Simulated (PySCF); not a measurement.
# CH₈OSi₃: core binding energies at several levels of theory, part 3 of 4

PySCF 2.14.0. Atoms count from 0.

### 7 Core-electron binding energies: HF, X2C

What the job is given:

```
{"job": {"kind": "xps", "xc": "HF"}, "charge": 0, "multiplicity": 1}
Si     2.332503     0.113977     0.292153
Si     0.077699    -0.248862     0.818881
C     -1.158848     0.919871    -0.037406
Si    -1.743293    -0.679454    -0.874880
O     -0.572061    -1.577648    -0.032350
H      3.181968    -1.058241     0.663062
H      2.456732     0.361584    -1.178520
H      2.830115     1.323038     1.021714
H     -0.127765    -0.398072     2.292616
H     -0.720690     1.671516    -0.711102
H     -1.883219     1.413061     0.627939
H     -3.131550    -1.115303    -0.546232
H     -1.540310    -0.745219    -2.350969
```

With the program's defaults for keys left out, this is: delta-SCF UKS HF, pcX-2 on the ionised atom, pcseg-1 elsewhere, spin-free X2C.

The program printed:

```text
ground state, core basis on atom 0 (Si), 164 functions
  cycle   1  E = -985.83947925  |g| = 6.18e-01
  cycle   2  E = -985.91557383  |g| = 4.19e-01
  cycle   3  E = -985.95015660  |g| = 7.08e-02
  cycle   4  E = -985.95218308  |g| = 1.17e-02
  cycle   5  E = -985.95224932  |g| = 2.59e-03
  cycle   6  E = -985.95225354  |g| = 7.54e-04
  cycle   7  E = -985.95225393  |g| = 2.33e-04
  E(ground) = -985.95225393 Eh
hole in Si 1s of atom 0
  cycle   1  E = -917.01254788  |g| = 4.32e+00
  cycle   2  E = -917.97425476  |g| = 1.01e+00
  cycle   3  E = -918.07109219  |g| = 7.73e-02
  cycle   4  E = -918.07253831  |g| = 1.71e-02
  cycle   5  E = -918.07268163  |g| = 7.32e-03
  cycle   6  E = -918.07272415  |g| = 3.08e-03
  cycle   7  E = -918.07274068  |g| = 1.79e-03
  cycle   8  E = -918.07274917  |g| = 9.57e-04
  cycle   9  E = -918.07275226  |g| = 3.53e-04
  E(ion) = -918.07275226 Eh   <S^2> = 0.7552   hole on atom = 1.000   binding energy = 1847.095 eV
hole in Si 2p of atom 0
  cycle   1  E = -981.72314123  |g| = 1.20e+00
  cycle   2  E = -982.02306591  |g| = 3.92e-01
  cycle   3  E = -982.04909893  |g| = 2.89e-02
  cycle   4  E = -982.04965410  |g| = 1.38e-02
  cycle   5  E = -982.04980402  |g| = 7.06e-03
  cycle   6  E = -982.04988353  |g| = 3.82e-03
  cycle   7  E = -982.04991864  |g| = 1.94e-03
  cycle   8  E = -982.04992918  |g| = 8.17e-04
  cycle   9  E = -982.04993099  |g| = 2.47e-04
  E(ion) = -982.04993099 Eh   <S^2> = 0.7616   hole on atom = 1.002   binding energy = 106.188 eV
  2p3/2 = 105.991 eV   2p1/2 = 106.585 eV
ground state, core basis on atom 1 (Si), 164 functions
  cycle   1  E = -985.96249091  |g| = 7.63e-02
  cycle   2  E = -985.96280615  |g| = 8.41e-03
  cycle   3  E = -985.96282216  |g| = 2.36e-03
  cycle   4  E = -985.96282394  |g| = 7.32e-04
  cycle   5  E = -985.96282425  |g| = 2.46e-04
  E(ground) = -985.96282425 Eh
hole in Si 1s of atom 1
  cycle   1  E = -916.99536720  |g| = 4.32e+00
  cycle   2  E = -917.92779135  |g| = 1.04e+00
  cycle   3  E = -918.05006726  |g| = 1.31e-01
  cycle   4  E = -918.05583852  |g| = 5.07e-02
  cycle   5  E = -918.05687580  |g| = 1.13e-02
  cycle   6  E = -918.05696100  |g| = 3.96e-03
  cycle   7  E = -918.05698767  |g| = 1.82e-03
  cycle   8  E = -918.05699567  |g| = 9.84e-04
  cycle   9  E = -918.05699816  |g| = 4.95e-04
  E(ion) = -918.05699816 Eh   <S^2> = 0.7547   hole on atom = 1.000   binding energy = 1847.812 eV
hole in Si 2p of atom 1
  cycle   1  E = -981.71025931  |g| = 1.21e+00
  cycle   2  E = -981.99290735  |g| = 4.39e-01
  cycle   3  E = -982.03907894  |g| = 5.35e-02
  cycle   4  E = -982.04032398  |g| = 2.61e-02
  cycle   5  E = -982.04067944  |g| = 8.47e-03
  cycle   6  E = -982.04075571  |g| = 3.92e-03
  cycle   7  E = -982.04078804  |g| = 1.80e-03
  cycle   8  E = -982.04079591  |g| = 8.64e-04
  cycle   9  E = -982.04079751  |g| = 3.38e-04
  E(ion) = -982.04079751 Eh   <S^2> = 0.7587   hole on atom = 1.002   binding energy = 106.724 eV
  2p3/2 = 106.516 eV   2p1/2 = 107.111 eV
ground state, core basis on atom 2 (C), 153 functions
  cycle   1  E = -985.89005848  |g| = 2.82e-02
  cycle   2  E = -985.89016813  |g| = 4.79e-03
  cycle   3  E = -985.89017544  |g| = 2.41e-03
  cycle   4  E = -985.89017699  |g| = 6.80e-04
  cycle   5  E = -985.89017722  |g| = 2.64e-04
  E(ground) = -985.89017722 Eh
hole in C 1s of atom 2
  cycle   1  E = -974.67129318  |g| = 1.50e+00
  cycle   2  E = -975.01115404  |g| = 8.31e-01
  cycle   3  E = -975.24403117  |g| = 1.13e-01
  cycle   4  E = -975.24922150  |g| = 3.33e-02
  cycle   5  E = -975.24986063  |g| = 1.66e-02
  cycle   6  E = -975.25031186  |g| = 8.20e-03
  cycle   7  E = -975.25048936  |g| = 2.21e-03
  cycle   8  E = -975.25050094  |g| = 5.00e-04
  cycle   9  E = -975.25050140  |g| = 1.39e-04
  E(ion) = -975.25050140 Eh   <S^2> = 0.7865   hole on atom = 1.000   binding energy = 289.520 eV
ground state, core basis on atom 3 (Si), 164 functions
  cycle   1  E = -985.96313053  |g| = 7.62e-02
  cycle   2  E = -985.96344155  |g| = 9.49e-03
  cycle   3  E = -985.96345967  |g| = 3.25e-03
  cycle   4  E = -985.96346260  |g| = 8.73e-04
  cycle   5  E = -985.96346297  |g| = 3.18e-04
  E(ground) = -985.96346297 Eh
hole in Si 1s of atom 3
  cycle   1  E = -916.99472441  |g| = 4.32e+00
  cycle   2  E = -917.93111655  |g| = 1.01e+00
  cycle   3  E = -918.03670708  |g| = 1.19e-01
  cycle   4  E = -918.04088392  |g| = 5.01e-02
  cycle   5  E = -918.04186918  |g| = 1.03e-02
  cycle   6  E = -918.04194863  |g| = 3.94e-03
  cycle   7  E = -918.04197522  |g| = 1.84e-03
  cycle   8  E = -918.04198319  |g| = 9.59e-04
  cycle   9  E = -918.04198540  |g| = 4.85e-04
  E(ion) = -918.04198540 Eh   <S^2> = 0.7546   hole on atom = 1.000   binding energy = 1848.238 eV
hole in Si 2p of atom 3
  cycle   1  E = -981.71014707  |g| = 1.21e+00
  cycle   2  E = -981.99140303  |g| = 4.13e-01
  cycle   3  E = -982.02692275  |g| = 5.07e-02
  cycle   4  E = -982.02793629  |g| = 2.60e-02
  cycle   5  E = -982.02827538  |g| = 8.04e-03
  cycle   6  E = -982.02834907  |g| = 3.86e-03
  cycle   7  E = -982.02837926  |g| = 1.73e-03
  cycle   8  E = -982.02838595  |g| = 8.22e-04
  cycle   9  E = -982.02838731  |g| = 3.32e-04
  E(ion) = -982.02838731 Eh   <S^2> = 0.7577   hole on atom = 1.002   binding energy = 107.079 eV
  2p3/2 = 106.872 eV   2p1/2 = 107.466 eV
ground state, core basis on atom 4 (O), 153 functions
  cycle   1  E = -985.92512912  |g| = 4.06e-02
  cycle   2  E = -985.92531137  |g| = 1.16e-02
  cycle   3  E = -985.92533138  |g| = 6.36e-03
  cycle   4  E = -985.92533827  |g| = 7.20e-04
  cycle   5  E = -985.92533853  |g| = 2.69e-04
  E(ground) = -985.92533853 Eh
hole in O 1s of atom 4
  cycle   1  E = -965.37428551  |g| = 2.21e+00
  cycle   2  E = -965.89444610  |g| = 1.21e+00
  cycle   3  E = -966.20932875  |g| = 1.03e-01
  cycle   4  E = -966.21243031  |g| = 2.14e-02
  cycle   5  E = -966.21278390  |g| = 1.18e-02
  cycle   6  E = -966.21292456  |g| = 4.16e-03
  cycle   7  E = -966.21294603  |g| = 9.80e-04
  cycle   8  E = -966.21294715  |g| = 3.08e-04
  E(ion) = -966.21294715 Eh   <S^2> = 0.7695   hole on atom = 1.000   binding energy = 536.401 eV
```

It took 46 s on 1 thread of Arm Neoverse V1, shared host; peak memory 0.63 GiB.

The holes in one table. −ε is the ground-state orbital energy:

```csv
hole,stands for,environment,ΔSCF (eV; 2p as the shell's mean),−ε (eV),⟨S²⟩
Si1s on Si0,Si0,"silicon bonded to Si, 3 H",1847.10,1875.9,0.755
Si2p on Si0,Si0,"silicon bonded to Si, 3 H",106.19,115.1,0.762
Si1s on Si1,Si1,,1847.81,1876.7,0.755
Si2p on Si1,Si1,,106.71,115.7,0.759
C1s on C2,C2,sp3 CH2 bonded to 2 Si,289.52,305.3,0.787
Si1s on Si3,Si3,,1848.24,1876.7,0.755
Si2p on Si3,Si3,,107.07,115.7,0.758
O1s on O4,O4,"oxygen bonded to 2 Si, in a 4-membered ring",536.40,559.2,0.770
```

With the spin-orbit splitting: Si0 2p3/2 105.99, 2p1/2 106.58 eV; Si1 2p3/2 106.52, 2p1/2 107.11 eV; Si3 2p3/2 106.87, 2p1/2 107.47 eV. The table gives each 2p level as the mean over the whole 2p shell (two parts 2p3/2, one part 2p1/2), which differs a little from the single hole in the log.

### 8 Core-electron binding energies: SCAN, X2C

Same as in step 7 but for these lines:

```diff
@@ -1,2 +1,2 @@
-{"job": {"kind": "xps", "xc": "HF"}, "charge": 0, "multiplicity": 1}
+{"job": {"kind": "xps", "basis": "pcX-1"}, "charge": 0, "multiplicity": 1}
 Si     2.332503     0.113977     0.292153
```

Level: delta-SCF UKS SCAN, pcX-1 on the ionised atom, pcseg-1 elsewhere, spin-free X2C.

The program printed:

```text
ground state, core basis on atom 0 (Si), 144 functions
  cycle   1  E = -988.23140465  |g| = 8.21e-01
  cycle   2  E = -987.67909160  |g| = 1.78e+00
  cycle   3  E = -988.36153805  |g| = 2.38e-01
  cycle   4  E = -988.37368407  |g| = 9.46e-02
  cycle   5  E = -988.37616406  |g| = 1.79e-02
  cycle   6  E = -988.37627362  |g| = 3.94e-03
  cycle   7  E = -988.37628064  |g| = 6.73e-04
  cycle   8  E = -988.37628110  |g| = 2.40e-04
  E(ground) = -988.43428655 Eh
hole in Si 1s of atom 0
  cycle   1  E = -919.45269411  |g| = 4.35e+00
  cycle   2  E = -919.53881884  |g| = 2.10e+00
  cycle   3  E = -920.14380746  |g| = 7.59e-01
  cycle   4  E = -920.44437931  |g| = 3.95e-01
  cycle   5  E = -920.50325968  |g| = 1.97e-01
  cycle   6  E = -920.51881498  |g| = 4.93e-02
  cycle   7  E = -920.51973013  |g| = 2.48e-02
  cycle   8  E = -920.52008165  |g| = 2.84e-03
  cycle   9  E = -920.52008712  |g| = 1.06e-03
  cycle  10  E = -920.52008762  |g| = 1.80e-04
  E(ion) = -920.58648086 Eh   <S^2> = 0.7524   hole on atom = 1.000   binding energy = 1846.233 eV
hole in Si 2p of atom 0
  cycle   1  E = -984.10759157  |g| = 1.22e+00
  cycle   2  E = -983.96642011  |g| = 1.07e+00
  cycle   3  E = -984.38506628  |g| = 2.95e-01
  cycle   4  E = -984.42817512  |g| = 1.57e-01
  cycle   5  E = -984.43648326  |g| = 6.64e-02
  cycle   6  E = -984.43840026  |g| = 2.24e-02
  cycle   7  E = -984.43866734  |g| = 3.87e-03
  cycle   8  E = -984.43867378  |g| = 1.28e-03
  cycle   9  E = -984.43867598  |g| = 2.75e-04
  E(ion) = -984.50875604 Eh   <S^2> = 0.7525   hole on atom = 1.002   binding energy = 106.819 eV
  2p3/2 = 106.617 eV   2p1/2 = 107.237 eV
ground state, core basis on atom 1 (Si), 144 functions
  cycle   1  E = -988.37830503  |g| = 1.82e-01
  cycle   2  E = -988.37842960  |g| = 3.71e-02
  cycle   3  E = -988.37844617  |g| = 3.48e-02
  cycle   4  E = -988.37870804  |g| = 1.58e-02
  cycle   5  E = -988.37875937  |g| = 2.32e-03
  cycle   6  E = -988.37875723  |g| = 2.11e-04
  E(ground) = -988.43638694 Eh
hole in Si 1s of atom 1
  cycle   1  E = -919.42559813  |g| = 4.35e+00
  cycle   2  E = -919.35523391  |g| = 2.20e+00
  cycle   3  E = -919.97364614  |g| = 8.96e-01
  cycle   4  E = -920.43135180  |g| = 3.67e-01
  cycle   5  E = -920.46873533  |g| = 2.34e-01
  cycle   6  E = -920.49272229  |g| = 3.71e-02
  cycle   7  E = -920.49308623  |g| = 2.25e-02
  cycle   8  E = -920.49339607  |g| = 3.41e-03
  cycle   9  E = -920.49340103  |g| = 8.80e-04
  cycle  10  E = -920.49340451  |g| = 2.52e-04
  E(ion) = -920.55984352 Eh   <S^2> = 0.7524   hole on atom = 1.000   binding energy = 1847.015 eV
hole in Si 2p of atom 1
  cycle   1  E = -984.08362208  |g| = 1.23e+00
  cycle   2  E = -983.80781612  |g| = 1.21e+00
  cycle   3  E = -984.35165433  |g| = 3.22e-01
  cycle   4  E = -984.40679133  |g| = 1.48e-01
  cycle   5  E = -984.41261519  |g| = 8.24e-02
  cycle   6  E = -984.41578215  |g| = 1.58e-02
  cycle   7  E = -984.41591382  |g| = 5.11e-03
  cycle   8  E = -984.41592879  |g| = 5.20e-04
  cycle   9  E = -984.41592961  |g| = 1.84e-04
  E(ion) = -984.48547199 Eh   <S^2> = 0.7515   hole on atom = 1.002   binding energy = 107.510 eV
  2p3/2 = 107.260 eV   2p1/2 = 107.882 eV
ground state, core basis on atom 2 (C), 132 functions
  cycle   1  E = -988.27872542  |g| = 4.72e-02
  cycle   2  E = -988.27831621  |g| = 5.90e-02
  cycle   3  E = -988.27927904  |g| = 7.92e-03
  cycle   4  E = -988.27929370  |g| = 3.83e-03
  cycle   5  E = -988.27929721  |g| = 9.00e-04
  cycle   6  E = -988.27929663  |g| = 3.92e-04
  E(ground) = -988.37989985 Eh
hole in C 1s of atom 2
  cycle   1  E = -977.04316921  |g| = 1.51e+00
  cycle   2  E = -976.24329598  |g| = 1.87e+00
  cycle   3  E = -977.55646155  |g| = 4.17e-01
  cycle   4  E = -977.57802270  |g| = 3.62e-01
  cycle   5  E = -977.62826069  |g| = 6.48e-02
  cycle   6  E = -977.63007571  |g| = 1.03e-02
  cycle   7  E = -977.63015142  |g| = 2.96e-03
  cycle   8  E = -977.63016275  |g| = 1.07e-03
  cycle   9  E = -977.63016365  |g| = 5.76e-04
  cycle  10  E = -977.63016332  |g| = 1.44e-04
  E(ion) = -977.72937013 Eh   <S^2> = 0.7691   hole on atom = 1.000   binding energy = 289.816 eV
ground state, core basis on atom 3 (Si), 144 functions
  cycle   1  E = -988.37878100  |g| = 1.85e-01
  cycle   2  E = -988.37835964  |g| = 6.06e-02
  cycle   3  E = -988.37803801  |g| = 6.45e-02
  cycle   4  E = -988.37922854  |g| = 8.25e-03
  cycle   5  E = -988.37923603  |g| = 4.15e-03
  cycle   6  E = -988.37923895  |g| = 2.12e-04
  E(ground) = -988.43764729 Eh
hole in Si 1s of atom 3
  cycle   1  E = -919.42521370  |g| = 4.35e+00
  cycle   2  E = -918.31156570  |g| = 2.37e+00
  cycle   3  E = -916.20798752  |g| = 2.05e+00
  cycle   4  E = -920.39193539  |g| = 4.29e-01
  cycle   5  E = -920.39549790  |g| = 4.54e-01
  cycle   6  E = -920.47162711  |g| = 1.26e-01
  cycle   7  E = -920.47999340  |g| = 2.78e-02
  cycle   8  E = -920.48040873  |g| = 1.29e-02
  cycle   9  E = -920.48049625  |g| = 4.62e-03
  cycle  10  E = -920.48051009  |g| = 7.20e-04
  cycle  11  E = -920.48051059  |g| = 1.88e-04
  E(ion) = -920.54739615 Eh   <S^2> = 0.7523   hole on atom = 1.000   binding energy = 1847.388 eV
hole in Si 2p of atom 3
  cycle   1  E = -984.08268965  |g| = 1.23e+00
  cycle   2  E = -983.69487865  |g| = 1.24e+00
  cycle   3  E = -984.33752870  |g| = 3.06e-01
  cycle   4  E = -984.39801312  |g| = 1.23e-01
  cycle   5  E = -984.40017381  |g| = 1.02e-01
  cycle   6  E = -984.40456983  |g| = 1.43e-02
  cycle   7  E = -984.40467408  |g| = 6.82e-03
  cycle   8  E = -984.40470023  |g| = 1.48e-03
  cycle   9  E = -984.40470092  |g| = 3.07e-04
  E(ion) = -984.47440609 Eh   <S^2> = 0.7514   hole on atom = 1.003   binding energy = 107.845 eV
  2p3/2 = 107.597 eV   2p1/2 = 108.219 eV
ground state, core basis on atom 4 (O), 132 functions
  cycle   1  E = -988.28410733  |g| = 4.01e-02
  cycle   2  E = -988.28390866  |g| = 4.76e-02
  cycle   3  E = -988.28438695  |g| = 1.92e-02
  cycle   4  E = -988.28445131  |g| = 4.59e-03
  cycle   5  E = -988.28445426  |g| = 5.83e-04
  cycle   6  E = -988.28445641  |g| = 2.36e-04
  E(ground) = -988.38185711 Eh
hole in O 1s of atom 4
  cycle   1  E = -967.70101300  |g| = 2.23e+00
  cycle   2  E = -967.12761983  |g| = 2.24e+00
  cycle   3  E = -968.46559543  |g| = 4.39e-01
  cycle   4  E = -968.51844426  |g| = 1.71e-01
  cycle   5  E = -968.53422347  |g| = 5.89e-02
  cycle   6  E = -968.53608872  |g| = 1.30e-02
  cycle   7  E = -968.53619555  |g| = 4.24e-03
  cycle   8  E = -968.53620705  |g| = 1.02e-03
  cycle   9  E = -968.53620766  |g| = 3.94e-04
  E(ion) = -968.63441643 Eh   <S^2> = 0.7626   hole on atom = 1.000   binding energy = 537.355 eV
```

Wall time 46 s (1 thread of Arm Neoverse V1, shared host); peak memory 0.53 GiB.

Binding energies by hole, beside the orbital energy of the ground state; the difference holds orbital relaxation and, for a density functional, its self-interaction error:

```csv
hole,stands for,environment,ΔSCF (eV; 2p as the shell's mean),−ε (eV),⟨S²⟩
Si1s on Si0,Si0,"silicon bonded to Si, 3 H",1846.23,1793.3,0.752
Si2p on Si0,Si0,"silicon bonded to Si, 3 H",106.82,96.2,0.752
Si1s on Si1,Si1,,1847.01,1794.1,0.752
Si2p on Si1,Si1,,107.47,96.9,0.751
C1s on C2,C2,sp3 CH2 bonded to 2 Si,289.82,273.4,0.769
Si1s on Si3,Si3,,1847.39,1794.1,0.752
Si2p on Si3,Si3,,107.80,96.9,0.751
O1s on O4,O4,"oxygen bonded to 2 Si, in a 4-membered ring",537.36,516.0,0.763
```

With the spin-orbit splitting: Si0 2p3/2 106.62, 2p1/2 107.24 eV; Si1 2p3/2 107.26, 2p1/2 107.88 eV; Si3 2p3/2 107.60, 2p1/2 108.22 eV. The table gives each 2p level as the mean over the whole 2p shell (two parts 2p3/2, one part 2p1/2), which differs a little from the single hole in the log.

(Part 3 of 4 ends here.)
